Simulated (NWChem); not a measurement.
**CH4FOSb (SMILES C[O][SbH][F]): levels of theory compared**

We compute a comparison of 5 runs (HF/STO-3G, HF/3-21G, PBE/def2-SVP, M06-2X/STO-3G, PBE0/3-21G) of CH4FOSb. 

Program for the calculation: NWChem 7.3.0.

## Step 1: The molecule

CH4FOSb: 8 atoms, total charge 0, spin state singlet. SMILES: `C[O][SbH][F]`. Geometry: relaxed at PBE0-D4/def2-TZVP. This is one conformer, not always the lowest.

Bond lengths: C1–O2 1.413 Å, O2–Sb3 1.935 Å, Sb3–F4 1.920 Å, C1–H5 1.094 Å, C1–H6 1.092 Å, C1–H7 1.097 Å, Sb3–H8 1.731 Å. Angles: C1–O2–Sb3 121.0°, O2–Sb3–F4 97.2°, O2–C1–H5 111.5°, O2–C1–H6 107.8°, O2–C1–H7 111.6°, O2–Sb3–H8 94.5°, F4–Sb3–H8 91.3°, H5–C1–H6 108.8°, H5–C1–H7 108.5°, H6–C1–H7 108.7°.

## Step 2: Energy and forces at HF/STO-3G (run 1)

job.xyz reads:

```xyz
8

C     -0.812300     0.679700     0.067300
O      0.172600     0.535200    -0.935800
Sb     1.480700    -0.888400    -0.852500
F      2.134100    -0.510200     0.913000
H     -0.367800     0.957400     1.027800
H     -1.494100     1.473400    -0.246700
H     -1.388100    -0.244200     0.204200
H      0.367200    -2.060200    -0.232800
```

job.nw reads:

```
start job
memory 2200 mb
geometry units angstroms noautosym nocenter noautoz
  load format xyz job.xyz
end
basis "ao basis" spherical bse
  * library STO-3G
end
scf
  thresh 1e-08
  maxiter 80
end
task scf gradient
```

Started as:

```console
$ nwchem job.nw > job.out
```

Log:

```text
[...]
  functions       =    46
[...]
  wavefunction    = RHF
[...]
         Total SCF energy =  -6462.949427412163
      One-electron energy =  -9720.232624838538
      Two-electron energy =   2859.643606654219
 Nuclear repulsion energy =    397.639590772157
        Time for solution =      8.0s
[...]
                         RHF ENERGY GRADIENTS
    atom               coordinates                        gradient
                 x          y          z           x          y          z
   1 C      -1.535024   1.284447   0.127179   -0.005173   0.008014  -0.001666
   2 O       0.326167   1.011381  -1.768406   -0.006469  -0.008356   0.012830
   3 Sb      2.798117  -1.678833  -1.610991    0.016203   0.025634  -0.016590
   4 F       4.032864  -0.964138   1.725320    0.004329  -0.002937   0.004925
   5 H      -0.695041   1.809224   1.942260    0.004276  -0.000859  -0.004602
   6 H      -2.823440   2.784322  -0.466195    0.002413  -0.000788  -0.002597
   7 H      -2.623129  -0.461471   0.385882    0.003327  -0.002608  -0.003880
   8 H       0.693907  -3.893213  -0.439928   -0.018905  -0.018100   0.011580
[...]
```

It took 13 s on 1 thread of Intel Xeon Platinum 8259CL at 2.50GHz (Skylake/Cascade Lake), shared host; peak memory 0.099 GiB.

## Step 3: Energy and forces at HF/3-21G (run 2)

ch4fosb.nw reads:

```
start ch4fosb
memory 2200 mb
geometry units angstrom noautosym nocenter noautoz
  C       -0.812300       0.679700       0.067300
  O        0.172600       0.535200      -0.935800
  Sb       1.480700      -0.888400      -0.852500
  F        2.134100      -0.510200       0.913000
  H       -0.367800       0.957400       1.027800
  H       -1.494100       1.473400      -0.246700
  H       -1.388100      -0.244200       0.204200
  H        0.367200      -2.060200      -0.232800
end
basis spherical bse
  * library 3-21G
end
scf
  thresh 1e-08
  maxiter 80
  noprint "final vectors analysis"
end
task scf gradient
```

Started as:

```console
$ nwchem ch4fosb.nw > ch4fosb.out
```

Log:

```text
[...]
  functions       =    66
[...]
  wavefunction    = RHF
[...]
         Total SCF energy =  -6499.006491726790
      One-electron energy =  -9751.592038835524
      Two-electron energy =   2854.945956336579
 Nuclear repulsion energy =    397.639590772156
        Time for solution =      8.4s
[...]
                         RHF ENERGY GRADIENTS
    atom               coordinates                        gradient
                 x          y          z           x          y          z
   1 C      -1.535024   1.284447   0.127179    0.019771  -0.011081  -0.013755
   2 O       0.326167   1.011381  -1.768406   -0.019440   0.013080   0.006284
   3 Sb      2.798117  -1.678833  -1.610991   -0.005238  -0.005153  -0.010268
   4 F       4.032864  -0.964138   1.725320    0.005997  -0.001352   0.014412
   5 H      -0.695041   1.809224   1.942260    0.003892   0.002196   0.005069
   6 H      -2.823440   2.784322  -0.466195   -0.003975   0.006253  -0.004083
   7 H      -2.623129  -0.461471   0.385882   -0.002621  -0.006077  -0.000358
   8 H       0.693907  -3.893213  -0.439928    0.001615   0.002133   0.002698
[...]
```

Wall time 14 s (1 thread of Intel Xeon Platinum 8259CL at 2.50GHz (Skylake/Cascade Lake), shared host); peak memory 0.099 GiB.

Runs 3 to 4 aren't shown in full; the table further down has their settings and results.

## Step 4: Energy and forces at PBE0/3-21G (run 5)

sp.nw reads:

```
start sp
title "CH4FOSb PBE0"
memory stack 880 mb heap 220 mb global 1100 mb
charge 0

geometry noautosym nocenter noautoz
 C       -0.812300       0.679700       0.067300
 O        0.172600       0.535200      -0.935800
 Sb       1.480700      -0.888400      -0.852500
 F        2.134100      -0.510200       0.913000
 H       -0.367800       0.957400       1.027800
 H       -1.494100       1.473400      -0.246700
 H       -1.388100      -0.244200       0.204200
 H        0.367200      -2.060200      -0.232800
end

basis spherical bse
 * library 3-21G
end

dft
 xc pbe0
 grid xfine
 convergence energy 1e-08
 iterations 100
 mulliken
end

task dft gradient
```

Started as:

```console
$ nwchem sp.nw > sp.out
```

Log:

```text
[...]
          Wavefunction type:  closed shell.
          No. of atoms     :     8
          No. of electrons :    78
[...]
          Charge           :     0
          Spin multiplicity:     1
[...]
          AO basis - number of functions:    66
[...]
              XC Information
              --------------
                         PBE0 Method XC Functional
                     Hartree-Fock (Exact) Exchange  0.250
          PerdewBurkeErnzerhof Exchange Functional  0.750
            Perdew 1991 LDA Correlation Functional  1.000 local
           PerdewBurkeErnz. Correlation Functional  1.000 non-local
[...]
 d= 0,ls=0.0,diis     1  -6501.9435752632 -6.90D+03  2.97D-02  9.23D-01     3.0
[...]
 d= 0,ls=0.0,diis    10  -6502.0523997908 -3.83D-09  8.28D-07  4.89D-09    24.4
         Total DFT energy =    -6502.052399790766
      One electron energy =    -9754.039835982359
           Coulomb energy =     3046.057046879863
    Exchange-Corr. energy =     -191.709201460426
 Nuclear repulsion energy =      397.639590772156
[...]
      Total Density - Mulliken Population Analysis
     ---------------------------------------------
    Atom       Charge   Shell Charges
 -----------   ------   -------------------------------------------------------
    1 C    6     6.38   1.99  0.38  1.62  1.04  1.35
    2 O    8     8.67   1.98  0.42  2.10  1.50  2.67
    3 Sb  51    49.92   2.00  2.00  6.00  2.00  5.99  2.00  5.95  1.08  1.60  0.68  0.63 10.00  9.99
    4 F    9     9.45   1.98  0.44  2.47  1.55  3.01
    5 H    1     0.78   0.48  0.31
    6 H    1     0.77   0.47  0.30
    7 H    1     0.81   0.47  0.33
    8 H    1     1.23   0.41  0.82
[...]
  wavefunction    = closed shell
                         DFT ENERGY GRADIENTS
    atom               coordinates                        gradient
                 x          y          z           x          y          z
   1 C      -1.535024   1.284447   0.127179    0.011769  -0.004248  -0.010780
   2 O       0.326167   1.011381  -1.768406   -0.012135  -0.004101   0.017810
   3 Sb      2.798117  -1.678833  -1.610991   -0.011714   0.002763   0.002821
   4 F       4.032864  -0.964138   1.725320   -0.001496  -0.003570  -0.001268
   5 H      -0.695041   1.809224   1.942260    0.000984  -0.000379  -0.004121
   6 H      -2.823440   2.784322  -0.466195    0.001740  -0.000707  -0.001143
   7 H      -2.623129  -0.461471   0.385882    0.003338   0.002443  -0.002836
   8 H       0.693907  -3.893213  -0.439928    0.007514   0.007800  -0.000483
[...]
```

Wall time 32 s (1 thread of Intel Xeon Platinum 8259CL at 2.50GHz (Skylake/Cascade Lake), shared host); peak memory 0.14 GiB.

## Step 5: Overview of the runs

```tsv
run	level	iteration cap	module	energy (Eh)	dipole moment (D)	HOMO energy (eV)	LUMO energy (eV)	wall time
1	HF/STO-3G	80	scf	-6462.949427	1.11	-7.21	8.03	13 s
2	HF/3-21G	80	scf	-6499.006492	2.09	–	–	14 s
3	PBE/def2-SVP (core potential)	100	dft	-455.428302	–	–	–	70 s
4	M06-2X/STO-3G	100	dft	-6466.214337	1.02	-5.52	4.66	33 s
5	PBE0/3-21G	100	dft	-6502.052400	1.58	-7.47	-0.50	32 s
```

## Step 6: Outcome

| quantity | value |
| --- | --- |
| run 5: total energy | -6502.05240 Eh |
| run 5: dipole moment | 1.58 D |
| run 5: HOMO energy | -7.47 eV |
| run 5: LUMO energy | -0.50 eV |
| run 5: HOMO–LUMO gap | 6.97 eV |
| run 5: largest force on an atom | 1.128 eV/Å |

Over runs 1, 2, 4, 5 the dipole moment (its size) runs from 1.02 D (M06-2X/STO-3G) to 2.09 D (HF/3-21G). The two ends differ in method and basis. Over runs 1, 4, 5 the HOMO–LUMO gap runs from 6.97 eV (PBE0/3-21G) to 15.24 eV (HF/STO-3G). Totals of different functionals can't be ranked against each other. Some runs of one species differ in core potentials or relativity; totals across that change don't compare. In runs 1, 4 the basis is minimal, so the values are rough. In runs 1, 2, 4, 5 relativity is left out where basis or elements ask for it. All runs together took 2.7 min, the longest 70 s.
